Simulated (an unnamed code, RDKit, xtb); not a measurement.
# C3H7ClOSi: which of the isomers drawn lies lowest?

A sample of isomers of C3H7ClOSi is drawn. Aim: find which of them has the lowest free energy at 298.15 K, then its properties. The sample is small against all isomers, and the most stable one of this formula need not be in it.

Plan: many cheap relaxations first (GFN2-xTB), then density-functional screening, relaxation at PBE-D3(BJ)/def2-SVP, vibrations (at GFN2-xTB) and a final energy. The numbers are computed, not measured.

### Step 1. Possible bonding patterns

Isomers were taken from a list of plausible structures; this is a sample, not all of them. That gives 4 candidates.

| label | SMILES | spin |
| --- | --- | --- |
| c157 | O=CC[SiH2]CCl | singlet |
| c381 | C[Si@@H](Cl)CC=O | singlet |
| c839 | C[Si@@H](C=O)CCl | singlet |
| c947 | C[Si](C)(Cl)C=O | singlet |

Candidates are built by distance geometry, with a force field where one applies, in up to four conformers (letters a to d).

### Step 2. Search with GFN2-xTB

All 12 starts are relaxed the same way. One of them, c157b (taken from a list of positional isomers, embedded by distance geometry and MMFF94), in full:

start.xyz reads:

```xyz
13
c157b
C     -0.772457    -0.876930     0.309556
C      0.418014    -0.291538     0.890950
C      1.586598     0.676400    -1.765833
Cl     2.990807     0.652582    -2.800145
O     -1.603013    -0.236853    -0.337856
Si     1.902062    -0.321470    -0.215670
H     -0.879844    -2.008730     0.389983
H      0.655976    -0.810678     1.843618
H      0.189832     0.727322     1.241381
H      3.072241     0.259418     0.538654
H      2.237188    -1.684339    -0.538121
H      0.744849     0.223254    -2.328183
H      1.316148     1.732445    -1.538451
```

Launch:

```sh
$ xtb start.xyz --gfn 2 --opt
```

Standard output, shortened:

```text
* xtb version 6.7.1
[...]
          :  # basis functions                  43          :
[...]
          :  # electrons                        36          :
[...]
          :  Hamiltonian                  GFN2-xTB          :
[...]
          :  net charge                          0          :
          :  unpaired electrons                  0          :
[...]
   *** convergence criteria satisfied after 16 iterations ***
[...]
   *** GEOMETRY OPTIMIZATION CONVERGED AFTER 11 ITERATIONS ***
[...]
   *** convergence criteria satisfied after 3 iterations ***
[...]
         ::                     SUMMARY                     ::
         :::::::::::::::::::::::::::::::::::::::::::::::::::::
         :: total energy             -20.303241867938 Eh    ::
         :: gradient norm              0.000635629051 Eh/a0 ::
         :: HOMO-LUMO gap              3.800572638317 eV    ::
         ::.................................................::
         :: SCC energy               -20.487034179196 Eh    ::
         :: -> isotropic ES            0.045519273657 Eh    ::
         :: -> anisotropic ES          0.001022556425 Eh    ::
         :: -> anisotropic XC          0.005322556461 Eh    ::
         :: -> dispersion             -0.008787555059 Eh    ::
         :: repulsion energy           0.183792311258 Eh    ::
         :: add. restraining           0.000000000000 Eh    ::
         :: total charge              -0.000000000000 e     ::
         :::::::::::::::::::::::::::::::::::::::::::::::::::::
[...]
        18        2.0000           -0.4047427             -11.0136 (HOMO)
        19                         -0.2650742              -7.2130 (LUMO)
[...]
     #   Z          covCN         q      C6AA      α(0)
     1   6          2.792     0.208    23.592     7.956
     2   6          3.699    -0.186    24.329     7.054
     3   6          3.610    -0.077    22.516     6.852
     4  17          0.986    -0.223   106.220    15.768
     5   8          0.856    -0.354    20.781     6.112
     6  14          3.715     0.487    97.411    18.898
     7   1          0.922     0.007     2.936     2.680
     8   1          0.925     0.043     2.408     2.427
     9   1          0.925     0.065     2.144     2.290
    10   1          0.918    -0.051     4.111     3.171
    11   1          0.918    -0.050     4.099     3.166
    12   1          0.925     0.066     2.126     2.280
    13   1          0.925     0.064     2.154     2.295
[...]
     #   Z sym  total        # sym  WBO       # sym  WBO       # sym  WBO
 ---------------------------------------------------------------------------
     1   6      3.925 --     5      1.872     2      1.075     7      0.934
     2   6      3.984 --     1      1.075     8      0.979     9      0.965
                             6      0.790
     3   6      3.900 --    13      0.982    12      0.982     4      0.961
                             6      0.876
     4  17      0.997 --     3      0.961
     5   8      2.074 --     1      1.872
     6  14      3.555 --    11      0.893    10      0.886     3      0.876
                             2      0.790
     7   1      1.000 --     1      0.934
     8   1      0.998 --     2      0.979
     9   1      0.996 --     2      0.965
    10   1      0.997 --     6      0.886
[...]
molecular dipole:
                 x           y           z       tot (Debye)
 q only:        0.700      -0.366       1.201
   full:        0.454      -0.338       1.173       3.311
molecular quadrupole (traceless):
[...]
          | TOTAL ENERGY              -20.303241867938 Eh   |
          | GRADIENT NORM               0.000635629051 Eh/α |
          | HOMO-LUMO GAP               3.800572638317 eV   |
           -------------------------------------------------
[...]
```

### Step 3. What the search left

12 of the 12 relaxations converged. 12 distinct structures remain:

| label | start | SMILES after | spin | energy (kcal/mol) |
| --- | --- | --- | --- | --- |
| c381b | drawn | C[Si@@H](Cl)CC=O | singlet | 0.0 |
| c381d | drawn | C[Si@@H](Cl)CC=O | singlet | 0.3 |
| c381c | drawn | C[Si@@H](Cl)CC=O | singlet | 0.3 |
| c381a | drawn | C[Si@@H](Cl)CC=O | singlet | 1.1 |
| c947a | drawn | C[Si](C)(Cl)C=O | singlet | 18.2 |
| c157b | drawn | O=CC[SiH2]CCl | singlet | 32.1 |
| c157c | drawn | O=CC[SiH2]CCl | singlet | 32.6 |
| c157d | drawn | O=CC[SiH2]CCl | singlet | 32.9 |
| c157a | drawn | O=CC[SiH2]CCl | singlet | 33.5 |
| c839a | drawn | C[Si@@H](C=O)CCl | singlet | 48.8 |
| c839c | drawn | C[Si@@H](C=O)CCl | singlet | 49.0 |
| c839b | drawn | C[Si@@H](C=O)CCl | singlet | 49.1 |

### Step 4. Single points on the low minima

A choice of the minima (the low ones first, few conformers of a pattern, up to a cap) and the lowest that fell apart get a single point at r2SCAN-D4/def2-SVP on the tight-binding geometry, and one at HF/STO-3G for comparison. The lowest singlets are also tried as triplets at the same geometry (label ending in t). Within 40 kcal/mol but not screened, among others: c381c, c381a, c157d, c157a. The first, c381b:

input.yaml reads:

```yaml
crystal:
  periodic: [false, false, false]
  atoms:
    - symbol: C
      position_ang: [0.628280, -2.118814, 0.124831]
    - symbol: C
      position_ang: [0.150554, 0.950539, 0.324386]
    - symbol: C
      position_ang: [1.481421, 1.145495, 0.937371]
    - symbol: Cl
      position_ang: [-1.578269, -0.705187, -1.750384]
    - symbol: O
      position_ang: [1.871611, 0.615725, 1.944007]
    - symbol: Si
      position_ang: [0.238470, -0.556980, -0.871999]
    - symbol: H
      position_ang: [0.788888, -2.979234, -0.519175]
    - symbol: H
      position_ang: [-0.183839, -2.366246, 0.805170]
    - symbol: H
      position_ang: [1.523081, -1.978217, 0.724766]
    - symbol: H
      position_ang: [1.227524, -0.288976, -1.918314]
    - symbol: H
      position_ang: [-0.584816, 0.725560, 1.096344]
    - symbol: H
      position_ang: [-0.156110, 1.838274, -0.223831]
    - symbol: H
      position_ang: [2.149311, 1.814593, 0.357867]
basis:
  gaussian: {orbitals: def2-SVP}
hamiltonian: {xc: {name: r2SCAN}, dispersion: d4}
scf: {lower_state_search: "off"}
output: {orbitals: {seedname: orbitals}}
```

Launch:

```sh
$ dft run input.yaml --threads 2 --pin off --max-ram 5220MiB --events-out events.jsonl --progress --plain --runs-dir runs
```

Standard output, shortened:

```text
Warning: RAYON_NUM_THREADS=2 ignored (pool sized by the plan → 2); use --threads N
Functional definition: r2SCAN
  name "r2SCAN"
[...]
1414 factors; their error is unknown
[...]
mean field -25659.24846770 eV, -942.9599887248 hartree, gradient 5.1e-6 eV, S^2 0.000000; 0 other end points of the search recorded, 0 dependent functions left out
reference -25659.24847739 eV, -942.9599890808 hartree; 32, 32 occupied and 95, 95 virtual orbitals, 1414 factors
Total energy: -25659.33169483 eV, -942.9630472654 hartree
Checks for a lower state left out: stability, starts, cluster_reference, orbital_swaps, neighbouring_geometries, increment
```

Run time: 2.4 s. Hardware: 2 threads of Arm Neoverse V2, shared host; peak memory 0.16 GiB.

Relative energies in kcal/mol, each column from its lowest structure that stays in one piece:

| label | SMILES | spin | GFN2-xTB | HF/STO-3G | r2SCAN-D4/def2-SVP |
| --- | --- | --- | --- | --- | --- |
| c381b | C[Si@@H](Cl)CC=O | singlet | 0.0 | 6.8 | 0.0 |
| c381d | C[Si@@H](Cl)CC=O | singlet | 0.3 | 6.9 | 0.9 |
| c947a | C[Si](C)(Cl)C=O | singlet | 18.2 | 0.0 | 2.5 |
| c157c | O=CC[SiH2]CCl | singlet | 32.6 | 48.7 | 42.5 |
| c157b | O=CC[SiH2]CCl | singlet | 32.1 | 48.2 | 43.1 |
| c947at | C[Si](C)(Cl)C=O | triplet | – | – | 55.7 |
| c381bt | C[Si@@H](Cl)CC=O | triplet | – | – | 81.0 |

Measured from c381b, GFN2-xTB misplaces c947a by 16 kcal/mol against r2SCAN-D4/def2-SVP, so minima dropped on its energies alone could hide the lowest isomer.

### Step 5. Relaxing the best candidates

3 candidates are relaxed at PBE-D3(BJ)/def2-SVP (chosen among the lowest in one piece, one conformer a pattern). The first, c381b:

input.yaml reads:

```yaml
crystal:
  periodic: [false, false, false]
  atoms:
    - {symbol: C, position_ang: [0.628280, -2.118814, 0.124831]}
    - {symbol: C, position_ang: [0.150554, 0.950539, 0.324386]}
    - {symbol: C, position_ang: [1.481421, 1.145495, 0.937371]}
    - {symbol: Cl, position_ang: [-1.578269, -0.705187, -1.750384]}
    - {symbol: O, position_ang: [1.871611, 0.615725, 1.944007]}
    - {symbol: Si, position_ang: [0.238470, -0.556980, -0.871999]}
    - {symbol: H, position_ang: [0.788888, -2.979234, -0.519175]}
    - {symbol: H, position_ang: [-0.183839, -2.366246, 0.805170]}
    - {symbol: H, position_ang: [1.523081, -1.978217, 0.724766]}
    - {symbol: H, position_ang: [1.227524, -0.288976, -1.918314]}
    - {symbol: H, position_ang: [-0.584816, 0.725560, 1.096344]}
    - {symbol: H, position_ang: [-0.156110, 1.838274, -0.223831]}
    - {symbol: H, position_ang: [2.149311, 1.814593, 0.357867]}
basis:
  gaussian:
    orbitals: def2-SVP
hamiltonian:
  xc: {name: PBE}
  dispersion: d3bj
scf:
  lower_state_search: "off"
relax:
  f_tol: 0.006
```

Launch:

```sh
$ dft run input.yaml --threads 2 --pin off --max-ram 5220MiB --events-out events.jsonl --progress --plain --runs-dir runs
```

Standard output, shortened:

```text
Warning: RAYON_NUM_THREADS=2 ignored (pool sized by the plan → 2); use --threads N
[...]
Functional definition: PBE
  name "PBE"
[...]
1414 factors; their error is unknown
[...]
mean field -25647.85055343 eV, -942.5411231010 hartree, gradient 4.7e-6 eV, S^2 0.000000; 0 other end points of the search recorded, 0 dependent functions left out
[...]
reference -25647.85058866 eV, -942.5411243955 hartree; 32, 32 occupied and 95, 95 virtual orbitals, 1414 factors
relax step   1: F+E_penalty+E_count = -25648.18701637 eV  Δ(F+E_penalty+E_count) = +0.000e0 eV  max|allowed force component| = 1.384e0 eV/Å  Δτ_max = 0.0000 Å  (19 SCF iters, accepted)
[...]
relax step   5: F+E_penalty+E_count = -25648.32834991 eV  Δ(F+E_penalty+E_count) = -1.166e-3 eV  max|allowed force component| = 1.032e-1 eV/Å  Δτ_max = 0.0171 Å  (21 SCF iters, accepted)
[...]
Atom 4 at     2.056116     0.521286     1.780204 Å, force    -0.000311     0.000908    -0.001821 eV/Å
Atom 5 at     0.252103    -0.572766    -0.849405 Å, force     0.000260    -0.000217    -0.000197 eV/Å
Atom 6 at     0.814857    -2.988524    -0.504850 Å, force    -0.000003     0.000149     0.000179 eV/Å
Atom 7 at    -0.311291    -2.375429     0.758001 Å, force     0.000066    -0.000610     0.000127 eV/Å
Atom 8 at     1.426771    -1.931349     0.831491 Å, force     0.000295     0.000495    -0.000226 eV/Å
Atom 9 at     1.302995    -0.325800    -1.893057 Å, force     0.000107     0.000229    -0.000033 eV/Å
Atom 10 at    -0.531477     0.620332     1.143028 Å, force     0.000031     0.000103     0.000112 eV/Å
Atom 11 at    -0.235016     1.802492    -0.208149 Å, force     0.000170    -0.000256     0.000211 eV/Å
Atom 12 at     2.090646     2.050759     0.425437 Å, force     0.000142    -0.000216    -0.000460 eV/Å
Dipole moment:    -0.063780     0.076824    -0.098775 e Å
Checks for a lower state left out: stability, starts, cluster_reference, orbital_swaps, neighbouring_geometries, increment
```

Wall time 27 s (2 threads of Arm Neoverse V2, shared host); peak memory 0.16 GiB.

Energy change by step (eV): 0.0000, -0.1288, -0.1334, -0.1402, -0.1413, -0.1426, -0.1439, -0.1430, -0.1452, -0.1451, -0.1456, -0.1453, -0.1456, -0.1457, -0.1458, -0.1458.

After the run. Bond lengths: C2–C3 1.503 Å, C3–O5 1.219 Å, C1–Si6 1.870 Å, C2–Si6 1.912 Å, Cl4–Si6 2.091 Å, C1–H7 1.107 Å, C1–H8 1.108 Å, C1–H9 1.110 Å, Si6–H10 1.502 Å, C2–H11 1.110 Å, C2–H12 1.108 Å, C3–H13 1.133 Å. Some angles: C2–C3–O5 124.5°, C3–C2–Si6 109.4°, C1–Si6–C2 109.1°, C1–Si6–Cl4 110.8°, C2–Si6–Cl4 107.5°, C2–C3–H13 114.8°, O5–C3–H13 120.6°, C3–C2–H11 110.2°, C3–C2–H12 112.2°, Si6–C2–H11 105.3°.

### Step 6. Ranking at PBE-D3(BJ)/def2-SVP

| label | spin | r2SCAN-D4/def2-SVP (kcal/mol) | PBE-D3(BJ)/def2-SVP, relaxed (kcal/mol) | time |
| --- | --- | --- | --- | --- |
| c381b | singlet | 0.0 | 0.0 | 27 s |
| c947a | singlet | 2.5 | 2.1 | 21 s |
| c157c | singlet | 42.5 | 40.7 | 27 s |

c381b: Bond lengths: C2–C3 1.503 Å, C3–O5 1.219 Å, C1–Si6 1.870 Å, C2–Si6 1.912 Å, Cl4–Si6 2.091 Å, C1–H7 1.107 Å, C1–H8 1.108 Å, C1–H9 1.110 Å, Si6–H10 1.502 Å, C2–H11 1.110 Å, C2–H12 1.108 Å, C3–H13 1.133 Å. Some angles: C2–C3–O5 124.5°, C3–C2–Si6 109.4°, C1–Si6–C2 109.1°, C1–Si6–Cl4 110.8°, C2–Si6–Cl4 107.5°, C2–C3–H13 114.8°, O5–C3–H13 120.6°, C3–C2–H11 110.2°, C3–C2–H12 112.2°, Si6–C2–H11 105.3°.

c947a: Bond lengths: C3–O5 1.222 Å, C1–Si6 1.877 Å, C2–Si6 1.877 Å, C3–Si6 1.939 Å, Cl4–Si6 2.100 Å, C1–H7 1.108 Å, C1–H8 1.109 Å, C1–H9 1.108 Å, C2–H10 1.109 Å, C2–H11 1.108 Å, C2–H12 1.108 Å, C3–H13 1.138 Å. Some angles: O5–C3–Si6 117.8°, C1–Si6–C2 112.6°, C1–Si6–C3 108.0°, C1–Si6–Cl4 110.0°, C2–Si6–C3 107.9°, C2–Si6–Cl4 110.1°, C3–Si6–Cl4 108.2°, O5–C3–H13 120.7°, Si6–C3–H13 121.5°, Si6–C1–H7 111.2°.

c157c: Bond lengths: C1–C2 1.502 Å, C3–Cl4 1.811 Å, C1–O5 1.219 Å, C2–Si6 1.914 Å, C3–Si6 1.900 Å, C1–H7 1.133 Å, C2–H8 1.112 Å, C2–H9 1.108 Å, Si6–H10 1.501 Å, Si6–H11 1.507 Å, C3–H12 1.107 Å, C3–H13 1.108 Å. Some angles: C1–C2–Si6 109.3°, C2–C1–O5 124.4°, Cl4–C3–Si6 108.8°, C2–Si6–C3 106.1°, C1–C2–H8 110.2°, C1–C2–H9 112.3°, Si6–C2–H8 103.3°, Si6–C2–H9 111.1°, C2–C1–H7 115.1°, O5–C1–H7 120.5°.

### Step 7. Vibrations and thermal terms

The lowest few in one piece go on as finalists. In this search the thermal terms come from GFN2-xTB at its own nearest minimum. The first, c381b:

start.xyz reads:

```xyz
13
c381b
C      0.576799    -2.123511     0.144436
C      0.167565     0.925420     0.336149
C      1.532598     1.189522     0.905879
Cl    -1.586560    -0.695901    -1.838127
O      2.056116     0.521286     1.780204
Si     0.252103    -0.572766    -0.849405
H      0.814857    -2.988524    -0.504850
H     -0.311291    -2.375429     0.758001
H      1.426771    -1.931349     0.831491
H      1.302995    -0.325800    -1.893057
H     -0.531477     0.620332     1.143028
H     -0.235016     1.802492    -0.208149
H      2.090646     2.050759     0.425437
```

Launch:

```sh
$ xtb start.xyz --gfn 2 --ohess tight
```

Standard output, shortened:

```text
* xtb version 6.7.1
[...]
          :  # basis functions                  43          :
[...]
          :  # electrons                        36          :
[...]
          :  Hamiltonian                  GFN2-xTB          :
[...]
          :  net charge                          0          :
          :  unpaired electrons                  0          :
[...]
   *** convergence criteria satisfied after 16 iterations ***
[...]
   *** GEOMETRY OPTIMIZATION CONVERGED AFTER 14 ITERATIONS ***
[...]
   *** convergence criteria satisfied after 3 iterations ***
[...]
         ::                     SUMMARY                     ::
         :::::::::::::::::::::::::::::::::::::::::::::::::::::
         :: total energy             -20.354448346749 Eh    ::
         :: gradient norm              0.000124271187 Eh/a0 ::
         :: HOMO-LUMO gap              3.855294061713 eV    ::
         ::.................................................::
         :: SCC energy               -20.550488909960 Eh    ::
         :: -> isotropic ES            0.046200216566 Eh    ::
         :: -> anisotropic ES          0.001655964757 Eh    ::
         :: -> anisotropic XC          0.004647091525 Eh    ::
         :: -> dispersion             -0.008976376432 Eh    ::
         :: repulsion energy           0.196040563211 Eh    ::
         :: add. restraining           0.000000000000 Eh    ::
         :: total charge              -0.000000000000 e     ::
         :::::::::::::::::::::::::::::::::::::::::::::::::::::
[...]
        18        2.0000           -0.4022683             -10.9463 (HOMO)
        19                         -0.2605889              -7.0910 (LUMO)
[...]
molecular dipole:
                 x           y           z       tot (Debye)
 q only:       -0.053      -0.217      -0.727
   full:       -0.041       0.008      -0.619       1.576
molecular quadrupole (traceless):
[...]
          | TOTAL ENERGY              -20.354448346904 Eh   |
          | TOTAL ENTHALPY            -20.252660226535 Eh   |
          | TOTAL FREE ENERGY         -20.297031064314 Eh   |
          | GRADIENT NORM               0.000124081797 Eh/α |
[...]
```

### Step 8. Zero-point energy and free-energy terms

As xtb prints them, at 298.15 K, with its own treatment of low modes:

| label | SMILES | spin | lowest mode (cm⁻¹) | zero-point (kcal/mol) | G − E (kcal/mol) |
| --- | --- | --- | --- | --- | --- |
| c381b | C[Si@@H](Cl)CC=O | singlet | 48 | 57.7 | 36.0 |
| c947a | C[Si](C)(Cl)C=O | singlet | 8 | 58.0 | 35.4 |
| c157c | O=CC[SiH2]CCl | singlet | 39 | 56.0 | 34.6 |

### Step 9. Energies at the top level

Single points at CCSD(T)/def2-SVP + MP2/def2-TZVPP - MP2/def2-SVP on the refined geometries decide the order.

c381b, CCSD(T)/def2-SVP:

input.yaml reads:

```yaml
crystal:
  periodic: [false, false, false]
  atoms:
    - symbol: C
      position_ang: [0.576799, -2.123511, 0.144436]
    - symbol: C
      position_ang: [0.167565, 0.925420, 0.336149]
    - symbol: C
      position_ang: [1.532598, 1.189522, 0.905879]
    - symbol: Cl
      position_ang: [-1.586560, -0.695901, -1.838127]
    - symbol: O
      position_ang: [2.056116, 0.521286, 1.780204]
    - symbol: Si
      position_ang: [0.252103, -0.572766, -0.849405]
    - symbol: H
      position_ang: [0.814857, -2.988524, -0.504850]
    - symbol: H
      position_ang: [-0.311291, -2.375429, 0.758001]
    - symbol: H
      position_ang: [1.426771, -1.931349, 0.831491]
    - symbol: H
      position_ang: [1.302995, -0.325800, -1.893057]
    - symbol: H
      position_ang: [-0.531477, 0.620332, 1.143028]
    - symbol: H
      position_ang: [-0.235016, 1.802492, -0.208149]
    - symbol: H
      position_ang: [2.090646, 2.050759, 0.425437]
basis:
  gaussian:
    orbitals: def2-SVP
correlation:
  method: ccsd_t
  frozen_orbitals: {Cl: 5, H: 0, O: 1, Si: 5, C: 1}
```

Launch:

```sh
$ dft run input.yaml --threads 2 --pin off --max-ram 5220MiB --events-out events.jsonl --progress --plain --runs-dir runs
```

Standard output, shortened:

```text
Warning: RAYON_NUM_THREADS=2 ignored (pool sized by the plan → 2); use --threads N
Functional definition: HF
  name "HF"
[...]
1259 factors; integrals over basis functions are off by at most 1.2e-3 eV
[...]
mean field -25596.53529774 eV, -940.6553222372 hartree, gradient 2.3e-6 eV, S^2 0.000000; 0 other end points of the search recorded, 0 dependent functions left out
14 core orbitals not correlated: weight in the atoms' cores, before any rotation towards them, 1.000 or more for the frozen orbitals, at most 0.000 for the correlated occupied ones
reference -25596.53529774 eV, -940.6553222372 hartree; 18, 18 occupied and 95, 95 virtual orbitals, 1259 factors
second order -22.45352807 eV of doubles, -0.00000000 eV of singles
cycle   1  -23.35026701 eV  change   -9.0e-1 eV  update   1.2e-1
[...]
cycle   9  -24.11561321 eV  change   -3.4e-5 eV  update   4.3e-5
perturbative correction -0.73138496 eV, -0.0268779016 hartree
Total energy: -25621.38229591 eV, -941.5684325781 hartree
```

Wall time 20 s (2 threads of Arm Neoverse V2, shared host); peak memory 0.78 GiB.

(Continued in part 2 of 2.)
